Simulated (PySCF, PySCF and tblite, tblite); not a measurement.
# C₆H₆O₂: telling isomers apart by computed NMR, part 3 of 3

PySCF and tblite. Atoms count from 0.

## (14) The ensemble, isomer A: properties at PW91/def2-SVP

Job settings and geometry (Å):

```
{"job": {"study": "conf", "smiles": "CC(=O)c1ccco1", "search": {"seed": 9777, "n_embed": 60, "ff_keep": 14, "window": 2.5, "nmax": 6, "temps": [250, 298.15, 350], "t_ref": 298.15, "order": 0.002}, "level": {"nmr": {"xc": "PW91", "basis": "def2-SVP"}, "sp": {"xc": "r2SCAN", "basis": "6-31+G*"}, "alter": {"geometry": "GFN1-xTB"}, "change": "PW91/def2-SVP; energies r2SCAN/6-31+G*; GFN1-xTB geometries"}, "kind": "conf"}, "charge": 0, "multiplicity": 1}
C      2.266786     0.492839    -0.217539
C      1.333796    -0.651222     0.097281
O      1.718700    -1.768771     0.349460
C     -0.093091    -0.317664     0.078402
C     -1.206758    -1.089470     0.312722
C     -2.322298    -0.238269     0.155890
C     -1.816153     0.990545    -0.162307
O     -0.478191     0.954304    -0.211538
H      2.117238     1.293708     0.505680
H      2.040104     0.885721    -1.207996
H      3.297777     0.148626    -0.181833
H     -1.208958    -2.136540     0.565268
H     -3.360858    -0.501889     0.264523
H     -2.288772     1.937609    -0.370179
```

What it wrote:

```text
conformer  sym    E(xTB)   E(DFT)   G(298.15 K)  weight  dipole/D
    1     Cs      0.000    0.000    0.000   0.9588    3.533
    2     Cs      2.000    1.670    1.864   0.0412    4.170

mean shielding (ppm) by class
class atoms           250 K   298.15 K      350 K
  0 C  0            163.752    163.765     163.78
  1 C  1              14.32     14.357     14.403
  2 O  2           -240.184   -240.429   -240.734
  3 C  3             40.701     40.738     40.783
  4 C  4             78.937     78.895     78.843
  5 C  5             80.933     80.956     80.985
  6 C  6             54.659     54.632     54.599
  7 O  7             49.405     49.323      49.22
  8 H  8,9,10        29.414     29.414     29.415
  9 H  11            24.417     24.421     24.428
 10 H  12            25.112     25.114     25.116
 11 H  13              24.5     24.498     24.494
```

Wall time 1.7 min (1 thread of Arm Neoverse V1, shared host). This counts the runs that the step sums up.

Against the first level, at 298 K (shieldings, ppm; largest changes first):

```csv
atoms,B3LYP/pcSseg-1 in chloroform,PW91/def2-SVP,change
C6,28.3,54.6,+26.3
C1,-11.3,14.4,+25.6
C4,55.8,78.9,+23.1
O7,28.7,49.3,+20.6
C3,20.3,40.7,+20.5
C5,61.5,81.0,+19.4
C0,152.3,163.8,+11.5
O2,-237.1,-240.4,-3.3
H13,24.08,24.50,+0.42
H11,24.14,24.42,+0.28
```

Weights: from B3LYP/pcSseg-1 in chloroform energies 1: 89 %, 2: 11 %; from r2SCAN/6-31+G* energies 1: 96 %, 2: 4 % (with a dispersion term where the level has one and the same thermal terms, so they don't follow from the SCF energies alone). Times: 49 s and 1.7 min.

## (15) Which isomer fits the signals?

Job settings and geometry (Å):

```
{"job": {"study": "set", "relation": "regioisomers", "members": [{"smiles": "[CH3:1][C:2](=[O:3])[c:4]1[cH:5][cH:6][cH:7][o:8]1"}, {"smiles": "[CH3:1][C:2](=[O:3])[c:4]1[cH:5][cH:6][o:7][cH:8]1"}], "charge": 0, "search": {"seed": 9777, "n_embed": 60, "ff_keep": 14, "window": 2.5, "nmax": 6, "temps": [250, 298.15, 350], "t_ref": 298.15, "order": 0.002}, "level": {"nmr": {"xc": "B3LYP", "basis": "pcSseg-1", "solvent": "chloroform"}}, "dp4": {"C": [2.5, 10], "H": [0.12, 10]}, "second_levels": [{"nmr": {"xc": "PW91", "basis": "def2-SVP"}, "wide": true, "sp": {"xc": "r2SCAN", "basis": "6-31+G*"}, "alter": {"geometry": "GFN1-xTB"}, "change": "PW91/def2-SVP; energies r2SCAN/6-31+G*; GFN1-xTB geometries"}], "kind": "set"}, "charge": 0, "multiplicity": 1}
C      2.264969     0.487004    -0.215891
C      1.327954    -0.650638     0.097206
O      1.700783    -1.775036     0.350638
C     -0.091937    -0.299271     0.074206
C     -1.199884    -1.081847     0.311058
C     -2.317811    -0.240838     0.156312
C     -1.816627     0.989084    -0.162128
O     -0.483844     0.966035    -0.214043
H      2.119183     1.288787     0.504795
H      2.042091     0.882285    -1.204574
H      3.293174     0.139009    -0.179457
H     -1.188715    -2.122352     0.561740
H     -3.348940    -0.506818     0.264918
H     -2.301075     1.924123    -0.366948
```

What it wrote:

```text
isomer  G rel   conformers  SMILES
A     0.000      2   CC(=O)c1ccco1
B     1.328      2   CC(=O)c1ccoc1

signals of isomer A at the second level: probabilities [1.0, 0.0]
```

The 2 candidates (regioisomers), with energies and dipoles from their ensembles above, at 298 K; shieldings at B3LYP/pcSseg-1 in chloroform:

```csv
isomer,SMILES,conformers,ΔE,ΔG,μ rms (D)
A,CC(=O)c1ccco1,2,0.00,0.00,4.30
B,CC(=O)c1ccoc1,2,1.31,1.33,3.57
```

Energies in kcal/mol.

The signals of isomer A, computed at a second level (PW91/def2-SVP on GFN1-xTB geometries), stand in for a spectrum. The test takes 6 C values, 6 H values (hydrogens on carbon alone). Each candidate's shieldings are matched to them as sorted lists by a straight-line fit, or by a shift alone where signals are few or close (slope 1; a small slope inflates the errors), and the errors are weighed by Student-t tails (C: width 2.5 ppm, H: width 0.12 ppm).

```csv
candidate,C slope,C mean error,C largest,H slope,H mean error,H largest,P(C),P(H),P(all)
A,1.09,1.9,3.3,1.03,0.02,0.07,100.0,99.0,100.0
B,1.09,5.0,10.2,1.07,0.09,0.26,0.0,1.0,0.0
```

Errors in ppm, probabilities in per cent.

## (16) Summary of results

What follows sums up all 3 parts.

| quantity | value |
| --- | --- |
| conformers, isomer A | 2; the first in weight is no. 1 (Cs), 89 % at 298 K |
| root-mean-square dipole, isomer A | 4.30 D |
| averaged $^{13}$C shifts, isomer A (B3LYP/pcSseg-1 in chloroform) | 193.8, 162.3, 154.2, 126.7, 121.0, 30.3 ppm |
| averaged $^{1}$H shifts, isomer A (B3LYP/pcSseg-1 in chloroform) | 7.73, 7.67, 6.92, 2.57 ppm |
| conformers, isomer B | 2; the first in weight is no. 2 (Cs), 72 % at 298 K |
| root-mean-square dipole, isomer B | 3.57 D |
| averaged $^{13}$C shifts, isomer B (B3LYP/pcSseg-1 in chloroform) | 200.4, 156.0, 150.6, 136.0, 118.3, 31.6 ppm |
| averaged $^{1}$H shifts, isomer B (B3LYP/pcSseg-1 in chloroform) | 8.21, 7.61, 7.15, 2.61 ppm |
| lowest in free energy | isomer A |
| signals of A (PW91/def2-SVP on GFN1-xTB geometries) | best fit A, 100 % |

**Reading.** At 298 K conformer 1 holds 89 % of the ensemble for isomer A (92 % at 250 K, 85 % at 350 K). Among conformers of isomer A over 5 %, C4 differs by 3.6 ppm, while the average moves by 0.2 ppm from 250 to 350 K. At 298 K conformer 2 holds 72 % of the ensemble for isomer B (75 % at 250 K, 69 % at 350 K). xTB puts no. 1 lowest, DFT no. 2. Among conformers of isomer B over 5 %, H11 differs by 0.16 ppm, while the average moves by 0.01 ppm from 250 to 350 K. Between B3LYP/pcSseg-1 in chloroform and PW91/def2-SVP, C6 of isomer A changes most, by 26.3 ppm of raw shielding (the geometries differ too); the energies behind both averages, dispersion terms included where typed, rank the same conformer first. The test names the right isomer, A, with 100 %. The stand-in spectrum is computed, so it shares conformers and some errors with the candidates; a measured one would test harder.
